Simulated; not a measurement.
# ZnSn3: a listed cell, distorted in several ways

A set of self-consistent runs on ZnSn3 under further strains and shifts, other functionals, to map its energy surface near the listed cell.

Computed with an electronic-structure code (DFT PBEsol, scalar-relativistic, plane waves, PAW, unless a step's input says otherwise).

## 1. The system as given

It takes space group Fm-3m (No. 225, cubic). The conventional cell has a = 7.401 Å, b = 7.401 Å, c = 7.401 Å, α = 90.00°, β = 90.00°, γ = 90.00°. Zn (site symmetry m-3m) has 8 Sn at 3.20 Å as nearest neighbours. Sn (site symmetry -43m) is surrounded by 4 Zn at 3.20 Å and 4 Sn at 3.20 Å. Sn (site symmetry m-3m) has 8 Sn at 3.20 Å as nearest neighbours.

Coordinates:

```xyz
4
Lattice="0.0000 3.7007 3.7007 3.7007 0.0000 3.7007 3.7007 3.7007 0.0000" Properties=species:S:1:pos:R:3 pbc="T T T"
Zn    0.0000    0.0000    0.0000
Sn    1.8503    1.8503    1.8503
Sn    5.5510    5.5510    5.5510
Sn    3.7007    3.7007    3.7007
```

The structure comes from the Materials Project (structure only).

## 2. A distortion of lower symmetry

The change: strain xx, yy, zz, yz, xz, xy = +1.0, +4.0, +4.0, +0.0, +0.0, +0.0 %.

Contents of input.yaml:

```yaml
crystal:
  lattice:
    - [0.0, 3.8471304616, 3.8471304616]
    - [3.7361096416, 0.0, 3.8471304616]
    - [3.7361096416, 3.8471304616, 0.0]
  atoms:
    - { symbol: Zn, position: [0.0, 0.0, 0.0] }
    - { symbol: Sn, position: [0.25, 0.25, 0.25] }
    - { symbol: Sn, position: [0.75, 0.75, 0.75] }
    - { symbol: Sn, position: [0.5, 0.5, 0.5] }
basis:
  ecutwfc: 420
kpoints:
  mp_grid: { grid: [8, 8, 8] }
hamiltonian:
  xc: pbesol
scf:
  occupations: { method: gaussian, width: 0.1 }
output:
  forces: true
  stress: true
  eigenvalues: true
```

Launch:

```
$ dft run input.yaml --threads 1 --pin off --max-ram 1331MiB --backend cpu --events-out ev --progress --plain --runs-dir out
```

What it wrote, cut to the lines that bear on the results:

```text
Warning: RAYON_NUM_THREADS=1 ignored (pool sized by the plan → 1); use --threads N
[...]
Pseudopotentials: kind: paw
Pseudopotential: Zn, paw, valence charge 12, recommended cutoff 420 eV (normal), Zn.paw
Pseudopotential: Sn, paw, valence charge 14, recommended cutoff 420 eV (normal), Sn.paw
Functional definition: PBEsol
[...]
Crystal: 4 atoms, lattice volume = 110.592 Å³
Basis set: ecut = 420 eV, 2149 PW (Γ), exchange–correlation on 80×72×72 points (8 copies of the dense FFT grid, shifted against one another)
Bands: 33, of which v1, the nominal top of the filled ones, is band 27 counted from 1 (26 counted from 0)
Symmetry: 16 space group operations
Space group: I4/mmm (ITA 139), of the structure as read, at distance tolerance 4.8e-5 Å
k-points: 59 of 512
[...]
SCF iter   1: F=—  HF=-21129.518258 eV  |F-HF|=—  |Δ(HF+E_count)|=         —  Δρ=2.77e-3  dr2=6.04e-3  ethr=1.77e-3  ⟨swp⟩=6.5  Hψ=8543  notcnv=0  defer=1
[...]
SCF iter   7: F=-21129.512804 eV  HF=-21129.512804 eV  |F-HF|=6.52e-8  |Δ(HF+E_count)|=   4.82e-7  Δρ=8.16e-6  dr2=6.32e-8  ethr=1.85e-10  ⟨swp⟩=7.4  Hψ=10264  notcnv=0
[...]
SCF converged after 7 iterations
Free energy (F): -21129.512804 eV
[...]
E sigma→0 (E₀):  -21129.508570 eV
Entropy (-TS):   -0.008468 eV (-2.117 meV/atom)
Fermi energy:    8.874569 eV
[...]
--- Forces (eV/Å), atoms counted from 1 ---
  atom   1  Zn     0.00000000    -0.00000000     0.00000000
  atom   2  Sn    -0.00000000     0.00000000    -0.00000000
  atom   3  Sn    -0.00000000     0.00000000     0.00000000
  atom   4  Sn     0.00000000     0.00000000    -0.00000000
[...]
--- Stress (GPa, compression-positive) ---
       -5.749451       0.000000       0.000000
        0.000000      -5.755230      -0.000000
        0.000000       0.000000      -5.755230
  P = ⅓ Tr σ = -5.7533 GPa (-57.533 kbar)
--- Band table (eV; the first three rows and the last of 59) ---
[...]
```

Wall time 15 s (1 thread of an Arm CPU, shared host); peak memory 0.46 GiB.

## 3. Changed: xc lda, ecutwfc left out

input.yaml, as its differences from that of step 2:

```diff
@@ -10,4 +10,2 @@
     - { symbol: Sn, position: [0.5, 0.5, 0.5] }
-basis:
-  ecutwfc: 420
 kpoints:
@@ -15,3 +13,3 @@
 hamiltonian:
-  xc: pbesol
+  xc: lda
 scf:
@@ -20,3 +18,3 @@
   forces: true
+  eigenvalues: true
   stress: true
-  eigenvalues: true
```

Launch:

```
$ dft run input.yaml --threads 1 --pin off --max-ram 1331MiB --backend cpu --events-out ev --progress --plain --runs-dir out
```

What it wrote, cut to the lines that bear on the results:

```text
Warning: RAYON_NUM_THREADS=1 ignored (pool sized by the plan → 1); use --threads N
[...]
Pseudopotentials: kind: paw
Pseudopotential: Zn, paw, valence charge 12, recommended cutoff 420 eV (normal), Zn.paw
Pseudopotential: Sn, paw, valence charge 14, recommended cutoff 420 eV (normal), Sn.paw
Functional definition: SPW92
[...]
Crystal: 4 atoms, lattice volume = 110.592 Å³
Basis set: ecut = 420 eV, 2149 PW (Γ)
Bands: 33, of which v1, the nominal top of the filled ones, is band 27 counted from 1 (26 counted from 0)
Symmetry: 16 space group operations
Space group: I4/mmm (ITA 139), of the structure as read, at distance tolerance 4.8e-5 Å
k-points: 59 of 512
[...]
SCF iter   1: F=—  HF=-20883.884693 eV  |F-HF|=—  |Δ(HF+E_count)|=         —  Δρ=6.00e-3  dr2=1.90e-2  ethr=1.77e-3  ⟨swp⟩=6.5  Hψ=8628  notcnv=0  defer=1
[...]
SCF iter   8: F=-20883.874133 eV  HF=-20883.874133 eV  |F-HF|=3.28e-8  |Δ(HF+E_count)|=   1.18e-8  Δρ=5.79e-6  dr2=2.72e-8  ethr=1.85e-10  ⟨swp⟩=8.2  Hψ=9031  notcnv=0
[...]
SCF converged after 8 iterations
Free energy (F): -20883.874133 eV
[...]
E sigma→0 (E₀):  -20883.869599 eV
Entropy (-TS):   -0.009069 eV (-2.267 meV/atom)
Fermi energy:    8.687383 eV
[...]
--- Forces (eV/Å), atoms counted from 1 ---
  atom   1  Zn     0.00000000    -0.00000000    -0.00000000
  atom   2  Sn     0.00000000     0.00000000    -0.00000000
  atom   3  Sn     0.00000000     0.00000000     0.00000000
  atom   4  Sn     0.00000000    -0.00000000    -0.00000000
[...]
--- Stress (GPa, compression-positive) ---
       -6.930837       0.000000       0.000000
        0.000000      -6.946246      -0.000000
        0.000000      -0.000000      -6.946246
  P = ⅓ Tr σ = -6.9411 GPa (-69.411 kbar)
--- Band table (eV; the first three rows and the last of 59) ---
[...]
```

It took 15 s on 1 thread of an Arm CPU, shared host; peak memory 0.44 GiB.

```tsv
run	ending	energy change	pressure (GPa)	gap (eV)	force (eV/Å)	cycles	time
step 2	converged	-	-5.8	0.00	0.00	7	15 s
variant	converged	not comparable	-6.9	0.00	0.00	8	15 s
```

A change of functional puts the total energy on another scale; the pressure goes from -5.8 to -6.9 GPa. At this fixed cell a lower pressure means that this functional prefers a smaller volume than the reference.

## 4. Another functional, on a distorted cell: LDA

What differs from the listed cell: strain xx, yy, zz, yz, xz, xy = +4.2, +4.2, +4.2, +0.0, +0.0, +0.0 %.

input.yaml, as its differences from that of step 2:

```diff
@@ -2,5 +2,5 @@
   lattice:
-    - [0.0, 3.8471304616, 3.8471304616]
-    - [3.7361096416, 0.0, 3.8471304616]
-    - [3.7361096416, 3.8471304616, 0.0]
+    - [0.0, 3.8549389259, 3.8549389259]
+    - [3.8549389259, 0.0, 3.8549389259]
+    - [3.8549389259, 3.8549389259, 0.0]
   atoms:
@@ -13,5 +13,5 @@
 kpoints:
-  mp_grid: { grid: [8, 8, 8] }
+  mp_grid: { grid: [10, 10, 10] }
 hamiltonian:
-  xc: pbesol
+  xc: lda
 scf:
```

Launch:

```
$ dft run input.yaml --threads 1 --pin off --max-ram 1331MiB --backend cpu --events-out ev --progress --plain --runs-dir out
```

What it wrote, cut to the lines that bear on the results:

```text
Warning: RAYON_NUM_THREADS=1 ignored (pool sized by the plan → 1); use --threads N
[...]
Pseudopotentials: kind: paw
Pseudopotential: Zn, paw, valence charge 12, recommended cutoff 420 eV (normal), Zn.paw
Pseudopotential: Sn, paw, valence charge 14, recommended cutoff 420 eV (normal), Sn.paw
Functional definition: SPW92
[...]
Crystal: 4 atoms, lattice volume = 114.573 Å³
Basis set: ecut = 420 eV, 2229 PW (Γ)
Bands: 33, of which v1, the nominal top of the filled ones, is band 27 counted from 1 (26 counted from 0)
Symmetry: 48 space group operations
Space group: Fm-3m (ITA 225), of the structure as read, at distance tolerance 4.9e-5 Å
k-points: 47 of 1000
[...]
SCF iter   1: F=—  HF=-20883.646969 eV  |F-HF|=—  |Δ(HF+E_count)|=         —  Δρ=6.13e-3  dr2=2.27e-2  ethr=1.77e-3  ⟨swp⟩=6.4  Hψ=6795  notcnv=0
[...]
SCF iter   8: F=-20883.635384 eV  HF=-20883.635384 eV  |F-HF|=7.04e-8  |Δ(HF+E_count)|=   5.10e-9  Δρ=8.16e-6  dr2=5.63e-8  ethr=1.85e-10  ⟨swp⟩=8.7  Hψ=7411  notcnv=0
[...]
SCF converged after 8 iterations
Free energy (F): -20883.635384 eV
[...]
E sigma→0 (E₀):  -20883.630045 eV
Entropy (-TS):   -0.010679 eV (-2.670 meV/atom)
Fermi energy:    8.128530 eV
[...]
--- Forces (eV/Å), atoms counted from 1 ---
  atom   1  Zn    -0.00000000     0.00000000     0.00000000
  atom   2  Sn     0.00000000     0.00000000     0.00000000
  atom   3  Sn    -0.00000000    -0.00000000     0.00000000
  atom   4  Sn     0.00000000    -0.00000000     0.00000000
[...]
--- Stress (GPa, compression-positive) ---
       -7.349933       0.000000       0.000000
       -0.000000      -7.349933       0.000000
        0.000000      -0.000000      -7.349933
  P = ⅓ Tr σ = -7.3499 GPa (-73.499 kbar)
--- Band table (eV; the first three rows and the last of 47) ---
[...]
```

Wall time 12 s (1 thread of an Arm CPU, shared host); peak memory 0.43 GiB.

## 5. Changed: mp_grid.grid [5, 5, 5]

input.yaml, as its differences from that of step 4:

```diff
@@ -13,3 +13,3 @@
 kpoints:
-  mp_grid: { grid: [10, 10, 10] }
+  mp_grid: { grid: [5, 5, 5] }
 hamiltonian:
@@ -20,3 +20,3 @@
   forces: true
+  eigenvalues: true
   stress: true
-  eigenvalues: true
```

Launch:

```
$ dft run input.yaml --threads 1 --pin off --max-ram 1331MiB --backend cpu --events-out ev --progress --plain --runs-dir out
```

What it wrote, cut to the lines that bear on the results:

```text
Warning: RAYON_NUM_THREADS=1 ignored (pool sized by the plan → 1); use --threads N
[...]
Pseudopotentials: kind: paw
Pseudopotential: Zn, paw, valence charge 12, recommended cutoff 420 eV (normal), Zn.paw
Pseudopotential: Sn, paw, valence charge 14, recommended cutoff 420 eV (normal), Sn.paw
Functional definition: SPW92
[...]
Crystal: 4 atoms, lattice volume = 114.573 Å³
Basis set: ecut = 420 eV, 2229 PW (Γ)
Bands: 33, of which v1, the nominal top of the filled ones, is band 27 counted from 1 (26 counted from 0)
Symmetry: 48 space group operations
Space group: Fm-3m (ITA 225), of the structure as read, at distance tolerance 4.9e-5 Å
k-points: 10 of 125
[...]
SCF iter   1: F=—  HF=-20883.803805 eV  |F-HF|=—  |Δ(HF+E_count)|=         —  Δρ=5.51e-3  dr2=1.64e-2  ethr=1.77e-3  ⟨swp⟩=6.7  Hψ=1451  notcnv=0
[...]
SCF iter   8: F=-20883.793808 eV  HF=-20883.793808 eV  |F-HF|=1.41e-8  |Δ(HF+E_count)|=   8.66e-8  Δρ=3.47e-6  dr2=1.23e-8  ethr=1.85e-10  ⟨swp⟩=4.3  Hψ=1201  notcnv=0
[...]
SCF converged after 8 iterations
Free energy (F): -20883.793808 eV
[...]
E sigma→0 (E₀):  -20883.787781 eV
Entropy (-TS):   -0.012055 eV (-3.014 meV/atom)
Fermi energy:    8.447457 eV
[...]
--- Forces (eV/Å), atoms counted from 1 ---
  atom   1  Zn    -0.00000000    -0.00000000    -0.00000000
  atom   2  Sn    -0.00000000    -0.00000000    -0.00000000
  atom   3  Sn    -0.00000000     0.00000000     0.00000000
  atom   4  Sn     0.00000000    -0.00000000    -0.00000000
[...]
--- Stress (GPa, compression-positive) ---
       -7.945133       0.000000      -0.000000
       -0.000000      -7.945133       0.000000
       -0.000000      -0.000000      -7.945133
  P = ⅓ Tr σ = -7.9451 GPa (-79.451 kbar)
--- Band table (eV; the first three rows and the last of 10) ---
[...]
```

It took 3.2 s on 1 thread of an Arm CPU, shared host; peak memory 0.34 GiB.

```tsv
run	ending	energy change	pressure (GPa)	gap (eV)	force (eV/Å)	cycles	time
step 4	converged	0	-7.3	0.00	0.00	8	12 s
variant	converged	-39.6 meV/atom	-7.9	0.00	0.00	8	3.2 s
```

Changing the k-point mesh moves the energy by -39.6 meV/atom, and the pressure goes from -7.3 to -7.9 GPa. The energy is not variational in the mesh, so the sign tells nothing. Cost: 3.2 s against 12 s. These settings are too coarse to quote as the system's properties.

## 6. A distortion of lower symmetry

The change: strain xx, yy, zz, yz, xz, xy = -1.4, -1.4, -1.4, -1.0, -1.0, -1.0 %; atoms moved by 0.03 Å root mean square, at most 0.04 Å.

Contents of input.yaml:

```yaml
crystal:
  lattice:
    - [-0.07401388, 3.6114332607, 3.6114332607]
    - [3.6114332607, -0.07401388, 3.6114332607]
    - [3.6114332607, 3.6114332607, -0.07401388]
  atoms:
    - { symbol: Zn, position: [0.0, 0.0, 0.0] }
    - { symbol: Sn, position: [0.2466904995, 0.2466904995, 0.2466904995] }
    - { symbol: Sn, position: [0.7533095005, 0.7533095005, 0.7533095005] }
    - { symbol: Sn, position: [0.5, 0.5, 0.5] }
basis:
  ecutwfc: 420
kpoints:
  mp_grid: { grid: [9, 9, 9] }
hamiltonian:
  xc: pbesol
scf:
  occupations: { method: gaussian, width: 0.1 }
output:
  forces: true
  stress: true
  eigenvalues: true
```

Launch:

```
$ dft run input.yaml --threads 1 --pin off --max-ram 1331MiB --backend cpu --events-out ev --progress --plain --runs-dir out
```

What it wrote, cut to the lines that bear on the results:

```text
Warning: RAYON_NUM_THREADS=1 ignored (pool sized by the plan → 1); use --threads N
[...]
Pseudopotentials: kind: paw
Pseudopotential: Zn, paw, valence charge 12, recommended cutoff 420 eV (normal), Zn.paw
Pseudopotential: Sn, paw, valence charge 14, recommended cutoff 420 eV (normal), Sn.paw
Functional definition: PBEsol
[...]
Crystal: 4 atoms, lattice volume = 97.099 Å³
Basis set: ecut = 420 eV, 1873 PW (Γ), exchange–correlation on 72×72×72 points (8 copies of the dense FFT grid, shifted against one another)
Bands: 33, of which v1, the nominal top of the filled ones, is band 27 counted from 1 (26 counted from 0)
Symmetry: 12 space group operations
Space group: R-3m (ITA 166), of the structure as read, at distance tolerance 4.6e-5 Å
k-points: 85 of 729
[...]
SCF iter   1: F=—  HF=-21129.737377 eV  |F-HF|=—  |Δ(HF+E_count)|=         —  Δρ=2.87e-3  dr2=5.96e-3  ethr=1.77e-3  ⟨swp⟩=6.5  Hψ=12327  notcnv=0
[...]
SCF iter   8: F=-21129.731436 eV  HF=-21129.731436 eV  |F-HF|=1.04e-8  |Δ(HF+E_count)|=   6.31e-8  Δρ=3.96e-6  dr2=1.38e-8  ethr=1.85e-10  ⟨swp⟩=7.9  Hψ=11190  notcnv=0
[...]
SCF converged after 8 iterations
Free energy (F): -21129.731436 eV
[...]
E sigma→0 (E₀):  -21129.725343 eV
Entropy (-TS):   -0.012186 eV (-3.046 meV/atom)
Fermi energy:    10.761999 eV
[...]
--- Forces (eV/Å), atoms counted from 1 ---
  atom   1  Zn    -0.00000000     0.00000000    -0.00000000
  atom   2  Sn     0.00570636     0.00570636     0.00570636
  atom   3  Sn    -0.00570636    -0.00570636    -0.00570636
  atom   4  Sn     0.00000000     0.00000000    -0.00000000
[...]
--- Stress (GPa, compression-positive) ---
       -0.749873      -0.118359      -0.118359
       -0.118359      -0.749873      -0.118359
       -0.118359      -0.118359      -0.749873
  P = ⅓ Tr σ = -0.7499 GPa (-7.499 kbar)
--- Band table (eV; the first three rows and the last of 85) ---
[...]
```

Wall time 19 s (1 thread of an Arm CPU, shared host); peak memory 0.49 GiB.

## 7. Variant: ecutwfc 200 eV

input.yaml, as its differences from that of step 6:

```diff
@@ -11,3 +11,3 @@
 basis:
-  ecutwfc: 420
+  ecutwfc: "200 eV"
 kpoints:
@@ -20,3 +20,3 @@
   forces: true
+  eigenvalues: true
   stress: true
-  eigenvalues: true
```

Launch:

```
$ dft run input.yaml --threads 1 --pin off --max-ram 1331MiB --backend cpu --events-out ev --progress --plain --runs-dir out
```

What it wrote, cut to the lines that bear on the results:

```text
Warning: basis.ecutwfc = 200 eV is below the records' recommended 420 eV, and the density's cutoff is lower with it unless basis.ecutrho_ratio is high enough to keep the records' density cutoff: compare with a run at a higher cutoff
Warning: RAYON_NUM_THREADS=1 ignored (pool sized by the plan → 1); use --threads N
[...]
Pseudopotentials: kind: paw
Pseudopotential: Zn, paw, valence charge 12, recommended cutoff 420 eV (normal), Zn.paw
Pseudopotential: Sn, paw, valence charge 14, recommended cutoff 420 eV (normal), Sn.paw
Functional definition: PBEsol
[...]
Crystal: 4 atoms, lattice volume = 97.099 Å³
Basis set: ecut = 200 eV, 615 PW (Γ), exchange–correlation on 48×48×48 points (8 copies of the dense FFT grid, shifted against one another)
Bands: 33, of which v1, the nominal top of the filled ones, is band 27 counted from 1 (26 counted from 0)
Symmetry: 12 space group operations
Space group: R-3m (ITA 166), of the structure as read, at distance tolerance 4.6e-5 Å
k-points: 85 of 729
[...]
SCF iter   1: F=—  HF=-21110.609222 eV  |F-HF|=—  |Δ(HF+E_count)|=         —  Δρ=6.52e-2  dr2=1.91e0  ethr=1.77e-3  ⟨swp⟩=6.0  Hψ=11559  notcnv=0
[...]
SCF iter   8: F=-21108.078806 eV  HF=-21108.078806 eV  |F-HF|=1.59e-9  |Δ(HF+E_count)|=   1.10e-7  Δρ=2.27e-6  dr2=6.08e-9  ethr=1.85e-10  ⟨swp⟩=8.2  Hψ=11425  notcnv=0
[...]
SCF converged after 8 iterations
Free energy (F): -21108.078806 eV
[...]
E sigma→0 (E₀):  -21108.072656 eV
Entropy (-TS):   -0.012301 eV (-3.075 meV/atom)
Fermi energy:    10.808496 eV
[...]
--- Forces (eV/Å), atoms counted from 1 ---
  atom   1  Zn     0.00000000     0.00000000    -0.00000000
  atom   2  Sn     0.08042499     0.08042499     0.08042499
  atom   3  Sn    -0.08042499    -0.08042499    -0.08042499
  atom   4  Sn     0.00000000     0.00000000    -0.00000000
[...]
--- Stress (GPa, compression-positive) ---
        1.687147      -0.466189      -0.466189
       -0.466189       1.687147      -0.466189
       -0.466189      -0.466189       1.687147
  P = ⅓ Tr σ = 1.6871 GPa (16.871 kbar)
--- Band table (eV; the first three rows and the last of 85) ---
[...]
```

Run time: 6.2 s. Hardware: 1 thread of an Arm CPU, shared host; peak memory 0.36 GiB.

```tsv
run	ending	energy change	pressure (GPa)	gap (eV)	force (eV/Å)	cycles	time
step 6	converged	0	-0.7	0.00	0.01	8	19 s
variant	converged	+5.41 eV/atom	1.7	0.00	0.14	8	6.2 s
```

Changing the cutoff moves the energy by +5.41 eV/atom, and the pressure goes from -0.7 to 1.7 GPa and the largest force goes from 0.01 to 0.14 eV/Å. The lower cutoff gives the higher energy: the smaller basis describes the state less well. The log warns that the cutoff is under what these potentials recommend, so the shift is basis error. Cost: 6.2 s against 19 s. These settings are too coarse to quote as the system's properties.

## 8. Summary of results

```
step                                          case  energy (meV/atom)  pressure (GPa)  largest force (eV/Å)  gap on the mesh (eV)
   2                a distortion of lower symmetry               +0.0            -5.8                  0.00                  0.00
   4  another functional, on a distorted cell: LDA                n/a            -7.3                  0.00                  0.00
   6                a distortion of lower symmetry             -54.2*            -0.7                  0.01                  0.00
```

Energies are counted from step 2, with the smearing taken to zero; a star marks another k mesh, which can shift energies by itself, so starred rows don't rank against the others. Other atoms or functionals have another zero of energy (n/a). A gap of 0.00 means none on the mesh at this level.

What this shows: The distorted cells of the listed formula and level show no gap on the mesh.
